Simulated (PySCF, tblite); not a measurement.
# C₅H₁₀B₂BrF: geometry, infrared bands and NMR shifts

Aim: predict the infrared bands and NMR shifts of C₅H₁₀B₂BrF (`B/C(=C/C)CCB(F)Br`).

Computed with tblite 0.8.0 and PySCF 2.14.0, with density-fitted response routines of our own, on a single molecule in the gas phase. Atoms are numbered from 0 throughout.

### Step 1. The starting structure

19 atoms, charge 0, multiplicity 1; geometry from: force field or distance geometry start.

Bonds of the start (Å): B0–C1 1.57, C1–C2 1.32, C2–C3 1.46, C1–C4 1.47, C4–C5 1.53, C5–B6 1.60, B6–F7 1.46, B6–Br8 2.02, B0–H9 1.17, B0–H10 1.20, C2–H11 1.10, C3–H12 1.14, C3–H13 1.13, C3–H14 1.10, C4–H15 1.13, C4–H16 1.08, C5–H17 1.11, C5–H18 1.11.

### Step 2. Optimising the geometry with GFN2-xTB

Job settings and geometry (Å):

```
{"job": {"kind": "relax", "xc": "GFN2-xTB", "basis": "xTB"}, "charge": 0, "multiplicity": 1}
B     -0.847000     2.153500    -0.397100
C     -0.762000     0.643800     0.021400
C     -1.847400    -0.097300     0.175000
C     -1.844000    -1.509700     0.559600
C      0.579900     0.093600     0.266600
C      1.497600     0.154100    -0.952400
B      2.869600    -0.489800    -0.430300
F      3.086100    -1.930300    -0.565400
Br     3.510900     0.263200     1.332200
H     -1.598400     2.551600    -1.206000
H     -0.662300     2.916600     0.510600
H     -2.804200     0.412900    -0.022600
H     -2.841000    -1.723900     1.058100
H     -1.842900    -2.212100    -0.325400
H     -1.080300    -1.795900     1.291400
H      1.074600     0.778100     1.023500
H      0.651000    -0.900000     0.687900
H      1.137600    -0.500200    -1.767400
H      1.712400     1.201000    -1.267000
```

On the command line:

```
$ OMP_NUM_THREADS=1 python probes_run.py task.json out
```

One launch serves the whole session: the jobs run in the order shown.

Standard output:

```text
step      E/eV     max force
  0    -736.86837    3.581
  1    -737.48472    2.207
  2    -737.74849    3.183
  3    -737.89262    0.820
  4    -737.97744    0.690
  5    -738.00726    0.672
  6    -738.04029    0.481
  7    -738.06246    0.435
  8    -738.08332    0.343
  9    -738.10446    0.459
 10    -738.12552    0.403
 11    -738.14437    0.309
 12    -738.15896    0.342
 13    -738.17039    0.309
 14    -738.18518    0.351
 15    -738.20249    0.292
 16    -738.21881    0.328
 17    -738.23232    0.303
 18    -738.24365    0.255
 19    -738.25485    0.320
 20    -738.26707    0.323
 21    -738.27843    0.252
 22    -738.28797    0.257
 23    -738.29672    0.316
 24    -738.30569    0.331
 25    -738.31452    0.281
 26    -738.32189    0.181
 27    -738.32774    0.181
 28    -738.33320    0.193
 29    -738.33849    0.168
 30    -738.34273    0.139
 31    -738.34517    0.128
 32    -738.34708    0.118
 33    -738.34869    0.104
 34    -738.35168    0.097
 35    -738.35295    0.084
 36    -738.35417    0.088
 37    -738.35503    0.078
 38    -738.35600    0.063
 39    -738.35677    0.072
 40    -738.35742    0.080
 41    -738.35807    0.062
 42    -738.35885    0.070
 43    -738.35967    0.066
 44    -738.36046    0.070
 45    -738.36128    0.078
 46    -738.36226    0.057
 47    -738.36343    0.076
 48    -738.36461    0.091
 49    -738.36571    0.096
 50    -738.36689    0.111
 51    -738.36834    0.108
 52    -738.37032    0.109
 53    -738.37242    0.091
 54    -738.37388    0.062
 55    -738.37447    0.086
 56    -738.37509    0.074
 57    -738.37572    0.069
 58    -738.37640    0.050
 59    -738.37690    0.050
 60    -738.37731    0.050
 61    -738.37767    0.049
 62    -738.37805    0.045
 63    -738.37844    0.043
 64    -738.37877    0.044
 65    -738.37905    0.039
 66    -738.37951    0.055
 67    -738.38008    0.078
 68    -738.38068    0.078
 69    -738.38115    0.059
 70    -738.38150    0.050
 71    -738.38185    0.068
 72    -738.38224    0.068
 73    -738.38272    0.057
 74    -738.38334    0.058
 75    -738.38389    0.064
 76    -738.38483    0.090
 77    -738.38570    0.074
 78    -738.38642    0.061
 79    -738.38693    0.054
 80    -738.38736    0.058
 81    -738.38778    0.051
 82    -738.38820    0.057
 83    -738.38862    0.066
 84    -738.38912    0.054
 85    -738.38973    0.065
 86    -738.39034    0.098
 87    -738.39110    0.089
 88    -738.39197    0.078
 89    -738.39310    0.106
 90    -738.39381    0.092
 91    -738.39446    0.046
 92    -738.39480    0.041
 93    -738.39507    0.044
 94    -738.39540    0.050
 95    -738.39582    0.042
 96    -738.39631    0.041
 97    -738.39675    0.053
 98    -738.39738    0.058
 99    -738.39822    0.061
100    -738.39918    0.078
101    -738.39996    0.077
102    -738.40057    0.052
103    -738.40106    0.046
104    -738.40146    0.053
105    -738.40181    0.115
106    -738.40223    0.088
107    -738.40285    0.033
108    -738.40307    0.023
109    -738.40329    0.031
110    -738.40338    0.019
111    -738.40346    0.016
112    -738.40352    0.021
113    -738.40359    0.019
114    -738.40368    0.026
115    -738.40381    0.032
116    -738.40397    0.035
117    -738.40422    0.050
118    -738.40457    0.056
119    -738.40494    0.043
120    -738.40515    0.036
121    -738.40527    0.037
122    -738.40533    0.026
123    -738.40544    0.018
124    -738.40553    0.026
125    -738.40571    0.023
126    -738.40589    0.031
127    -738.40608    0.030
128    -738.40629    0.034
129    -738.40656    0.041
130    -738.40690    0.051
131    -738.40733    0.057
132    -738.40787    0.058
133    -738.40857    0.063
134    -738.40945    0.074
135    -738.41033    0.064
136    -738.41045    0.116
137    -738.41128    0.041
138    -738.41153    0.036
139    -738.41193    0.031
140    -738.41216    0.041
141    -738.41248    0.047
142    -738.41278    0.042
143    -738.41308    0.050
144    -738.41336    0.055
145    -738.41364    0.058
146    -738.41394    0.052
147    -738.41414    0.050
148    -738.41430    0.023
149    -738.41443    0.020
150    -738.41458    0.025
151    -738.41467    0.021
152    -738.41476    0.021
153    -738.41485    0.020
154    -738.41495    0.016
155    -738.41502    0.019
156    -738.41505    0.016
157    -738.41508    0.014
158    -738.41511    0.013
159    -738.41516    0.012
160    -738.41518    0.011
161    -738.41520    0.011
162    -738.41522    0.011
163    -738.41524    0.011
164    -738.41526    0.011
165    -738.41529    0.011
166    -738.41532    0.013
167    -738.41535    0.012
168    -738.41539    0.013
169    -738.41544    0.013
170    -738.41549    0.017
171    -738.41554    0.018
172    -738.41559    0.018
173    -738.41565    0.023
174    -738.41573    0.023
175    -738.41583    0.023
176    -738.41595    0.029
177    -738.41610    0.031
178    -738.41630    0.034
179    -738.41654    0.046
180    -738.41683    0.047
181    -738.41706    0.056
182    -738.41708    0.094
183    -738.41749    0.046
184    -738.41766    0.033
185    -738.41784    0.041
186    -738.41794    0.038
187    -738.41804    0.018
188    -738.41814    0.039
189    -738.41824    0.016
190    -738.41831    0.018
191    -738.41838    0.031
192    -738.41842    0.023
193    -738.41849    0.017
194    -738.41854    0.009
```

Step by step: (not every step is listed)

```csv
step,energy from step 0 (eV),largest force (eV/Å)
0,0.0000,3.5808
1,-0.6164,2.2067
2,-0.8801,3.1826
3,-1.0242,0.8200
4,-1.1091,0.6905
5,-1.1389,0.6722
6,-1.1719,0.4811
7,-1.1941,0.4355
8,-1.2149,0.3434
26,-1.4535,0.1811
44,-1.4921,0.0701
62,-1.5097,0.0447
80,-1.5190,0.0583
98,-1.5290,0.0578
116,-1.5356,0.0353
134,-1.5411,0.0740
152,-1.5464,0.0210
170,-1.5471,0.0174
188,-1.5498,0.0392
189,-1.5499,0.0161
190,-1.5499,0.0177
191,-1.5500,0.0312
192,-1.5500,0.0234
193,-1.5501,0.0173
194,-1.5502,0.0090
```

Distances of close pairs at the start and the end, largest changes first:

```csv
bond,before (Å),after (Å),change (Å)
B6–F7,1.463,1.318,-0.145
B6–Br8,2.021,1.878,-0.143
C3–H12,1.135,1.091,-0.045
C1–C4,1.471,1.513,+0.043
C4–H15,1.134,1.092,-0.042
C3–H13,1.130,1.091,-0.039
B0–H10,1.200,1.170,-0.030
B0–C1,1.569,1.542,-0.027
```

The next job starts from the end point, and lists it.

### Step 3. Harmonic vibrations with GFN2-xTB

Job settings and geometry (Å):

```
{"job": {"kind": "ir", "xc": "GFN2-xTB", "basis": "xTB"}, "charge": 0, "multiplicity": 1}
B     -1.006419     2.227125    -0.372358
C     -0.808284     0.775725     0.107992
C     -1.831850    -0.096292     0.055773
C     -1.846822    -1.542306     0.413726
C      0.564625     0.342150     0.574532
C      1.420667    -0.098286    -0.625794
B      2.886214    -0.572569    -0.292046
F      3.716931    -0.899009    -1.262218
Br     3.565791    -0.737876     1.450698
H     -2.062573     2.587345    -0.720504
H     -0.104427     2.972132    -0.402715
H     -2.788808     0.269698    -0.296339
H     -2.591868    -1.717651     1.190533
H     -2.148424    -2.127059    -0.456543
H     -0.886776    -1.909345     0.763179
H      1.052836     1.183891     1.069581
H      0.502288    -0.470604     1.300810
H      0.897899    -0.903237    -1.157328
H      1.459196     0.725419    -1.348438
```

Standard output:

```text
mode    cm-1     km/mol
  1      13.8      0.76
  2      33.2      0.67
  3      65.7      2.82
  4      81.3      2.18
  5      92.0      2.23
  6     146.2      0.16
  7     166.6      0.80
  8     259.4      0.79
  9     282.4      2.19
 10     300.5     13.14
 11     344.7     17.25
 12     373.4     11.58
 13     399.8      4.61
 14     475.7      0.16
 15     518.9      3.70
 16     586.3     10.87
 17     720.5     70.92
 18     799.2     67.96
 19     818.2     47.38
 20     837.5     42.15
 21     845.1     25.54
 22     919.9     19.89
 23     994.4    231.66
 24    1013.1      6.24
 25    1017.2      1.34
 26    1064.4     17.28
 27    1081.0     16.06
 28    1129.7     21.63
 29    1169.3     11.36
 30    1200.4     93.97
 31    1242.5     49.15
 32    1264.0    189.37
 33    1271.7    126.20
 34    1323.3     29.68
 35    1341.7     10.98
 36    1394.3     16.44
 37    1453.9     21.19
 38    1469.9      2.89
 39    1472.6     13.09
 40    1505.7      4.57
 41    1645.0    127.24
 42    2635.4    136.55
 43    2667.2    154.19
 44    2913.3     11.62
 45    2946.4      8.49
 46    2974.1     27.94
 47    2987.4     19.12
 48    2991.6     45.14
 49    3005.2     20.79
 50    3042.7     21.70
 51    3062.4     56.15
```

Which atoms move in the most intense modes:

```csv
cm⁻¹,km/mol,atoms
720,70.9,"H17 22 %, H18 21 %, C5 18 %, B6 15 %"
994,231.7,"B6 59 %, C5 24 %"
1200,94.0,"B6 28 %, H17 22 %, H18 17 %, F7 14 %"
1264,189.4,"H16 25 %, B6 22 %"
1272,126.2,"H15 22 %, B6 15 %, C1 13 %"
1645,127.2,"C2 49 %, C1 44 %"
2635,136.6,"H10 65 %, H9 30 %"
2667,154.2,"H9 62 %, H10 27 %, B0 11 %"
```

### Step 4. Shielding tensors: PBE0/pcSseg-1

Same as in step 3 but for these lines:

```diff
@@ -1,2 +1,2 @@
-{"job": {"kind": "ir", "xc": "GFN2-xTB", "basis": "xTB"}, "charge": 0, "multiplicity": 1}
+{"job": {"kind": "nmr", "xc": "PBE0", "basis": "pcSseg-1"}, "charge": 0, "multiplicity": 1}
 B     -1.006419     2.227125    -0.372358
```

Method: GIAO PBE0/pcSseg-1 NMR shielding, non-relativistic, gas phase.

Standard output:

```text
coarse grid: 73616 points
cycle   1  E = -2919.2189980495  dE = -2.880e-01  |g| = 8.815e-01  |ddm| = 3.907e+00
cycle   2  E = -2919.1811149026  dE =  3.788e-02  |g| = 8.494e-01  |ddm| = 9.966e-01
cycle   3  E = -2919.2886109330  dE = -1.075e-01  |g| = 2.395e-01  |ddm| = 7.036e-01
cycle   4  E = -2919.2976467408  dE = -9.036e-03  |g| = 5.852e-02  |ddm| = 1.750e-01
cycle   5  E = -2919.2983123220  dE = -6.656e-04  |g| = 2.045e-02  |ddm| = 5.794e-02
cycle   6  E = -2919.2984167052  dE = -1.044e-04  |g| = 5.420e-03  |ddm| = 2.035e-02
cycle   7  E = -2919.2984232219  dE = -6.517e-06  |g| = 1.257e-03  |ddm| = 5.512e-03
final grid: 156856 points
cycle   8  E = -2919.2984874568  dE =  1.596e-07  |g| = 1.677e-03  |ddm| = 3.203e-03
cycle   9  E = -2919.2984868066  dE =  6.501e-07  |g| = 2.387e-03  |ddm| = 3.427e-03
cycle  10  E = -2919.2984880914  dE = -1.285e-06  |g| = 2.682e-04  |ddm| = 2.051e-03
cycle  11  E = -2919.2984881094  dE = -1.799e-08  |g| = 3.678e-05  |ddm| = 2.463e-04
cycle  12  E = -2919.2984881097  dE = -2.788e-10  |g| = 9.860e-06  |ddm| = 3.223e-05
converged SCF energy = -2919.2984881097

GIAO shielding tensors (ppm)
atom      isotropic    diamagn.    paramagn.     s11        s22        s33       span
  0 B       26.027     193.883    -167.856    -19.953    -18.481    116.514    136.467
  1 C       25.555     256.572    -231.017    -77.859    -20.162    174.685    252.544
  2 C       15.237     255.678    -240.441    -94.093     -2.233    142.036    236.129
  3 C      167.513     250.179     -82.667    149.746    171.851    180.940     31.194
  4 C      153.598     250.314     -96.716    137.989    150.689    172.117     34.128
  5 C      157.540     255.399     -97.859    142.434    148.614    181.571     39.137
  6 B       47.010     190.404    -143.394     -1.817     70.480     72.367     74.184
  7 F      166.640     461.353    -294.713     -0.500    107.204    393.216    393.715
  8 Br    2295.719    3124.674    -828.954   1680.181   2545.069   2661.908    981.727
  9 H       24.975      30.678      -5.703     19.430     27.529     27.966      8.535
 10 H       24.692      31.025      -6.333     17.629     26.977     29.471     11.842
 11 H       24.548      32.423      -7.875     22.441     23.532     27.670      5.229
 12 H       29.616      28.042       1.575     25.970     26.807     36.072     10.101
 13 H       29.677      29.211       0.467     26.574     26.863     35.596      9.022
 14 H       29.389      32.646      -3.258     24.323     29.983     33.860      9.538
 15 H       29.107      33.231      -4.123     24.427     29.443     33.451      9.024
 16 H       28.867      34.046      -5.180     23.618     30.605     32.376      8.758
 17 H       30.691      33.205      -2.514     25.906     31.223     34.944      9.038
 18 H       30.286      32.122      -1.836     26.080     29.767     35.011      8.931
```

Run time: 39 s. Hardware: 1 thread of Arm Neoverse V2, shared host; peak memory 1 GiB.

Shifts follow as δ = σ(reference) − σ, with reference shieldings (ppm) from runs at the same level and on the same kind of geometry: ¹H TMS 31.72, ¹³C TMS 186.9, ¹⁹F CFCl3 170.9, ¹¹B BF3·OEt2 100.1, ⁷⁹Br HBr 2622. The references are single molecules in the gas phase, so shifts against H2O, NH3, PH3, H3PO4 or CFCl3 are not on the usual liquid scales and can be off by tens of ppm. Atoms listed in one row are averaged.

```csv
atoms,environment,σ (ppm),δ (ppm),δ scaled to CDCl3
C2,alkene CH,15.2,171.7,165.7
C1,fully substituted alkene carbon,25.6,161.4,155.6
C4,allylic sp3 CH2,153.6,33.3,30.6
C5,sp3 CH2 bonded to B,157.5,29.4,26.8
C3,allylic methyl carbon,167.5,19.4,17.0
H11,hydrogen on an alkene CH,24.55,7.17,6.86
"H9, H10",hydrogen on a boron bonded to C,24.83,6.88,–
"H15, H16",hydrogen on an allylic sp3 CH2,28.99,2.73,2.68
"H12, H13, H14",hydrogen on an allylic methyl carbon,29.56,2.16,2.14
"H17, H18",hydrogen on an sp3 CH2 bonded to B,30.49,1.23,1.26
B0,"boron bonded to C, 2 H",26.0,74.0,–
B6,"boron bonded to C, Br, F",47.0,53.1,–
F7,fluorine bonded to B,166.6,4.3,–
Br8,bromine bonded to B,2296,326,–
```

The scaled column applies a straight-line fit of computed shieldings to shifts measured in CDCl3, with any fitted terms for Cl, Br or S neighbours, and one for carbons that bear F (root-mean-square error 0.16 ppm for H, 1.9 ppm for C).

The run also stored atomic charges by several schemes (e):

```csv
atoms,Mulliken,IAO,Hirshfeld,ESP fit
B0,0.20,-0.01,0.12,0.25
C1,-0.40,-0.13,-0.07,-0.33
C2,-0.15,-0.06,0.00,0.08
C3,-0.21,-0.43,-0.11,-0.40
C4,-0.15,-0.24,-0.08,0.21
C5,-0.47,-0.43,-0.15,-0.28
B6,0.63,0.40,0.23,0.39
F7,-0.26,-0.29,-0.13,-0.23
Br8,-0.22,-0.02,-0.04,-0.13
```

Mayer bond orders: B0–C1 1.05, C1–C2 1.79, C2–C3 1.08, C1–C4 1.05, C4–C5 1.00, C5–B6 1.00, B6–F7 1.16, B6–Br8 1.11.

### Step 5. What came out

| quantity | value |
| --- | --- |
| strongest single infrared mode (GFN2-xTB) | 994 cm⁻¹, 232 km/mol |
| zero-point energy (GFN2-xTB) | 89.1 kcal/mol |
| ¹³C shifts against TMS (PBE0/pcSseg-1) | 171.7, 161.4, 33.3, 29.4, 19.4 ppm |
| ¹H shifts against TMS (PBE0/pcSseg-1, means over atoms taken as alike) | 7.17, 6.88, 2.73, 2.16, 1.23 ppm |
| ¹¹B shifts against BF3·OEt2 (PBE0/pcSseg-1) | 74.0, 53.1 ppm |
| ¹⁹F shifts against CFCl3 (PBE0/pcSseg-1) | 4.3 ppm |
| ⁷⁹Br shifts against HBr (PBE0/pcSseg-1) | 326 ppm |

The optimisation took 194 steps and gained 1.550 eV; among the close pairs (by a distance rule), B6–F7 changed most, from 1.463 to 1.318 Å. All 51 modes are real, so the xTB geometry is a minimum. The strongest single mode, at 994 cm⁻¹, moves mainly B6. GFN2-xTB is a fitted tight-binding method: band positions and strengths are rough. Its intensities can rank the bands wrongly. The most deshielded hydrogen is H11 (hydrogen on an alkene CH), at 7.17 ppm: olefinic region. At PBE0/pcSseg-1: The largest span, 982 ppm, is at Br8, where the paramagnetic term is -829 ppm. Spin-orbit coupling is left out, which matters for shieldings and couplings at and beside the heavy atoms.
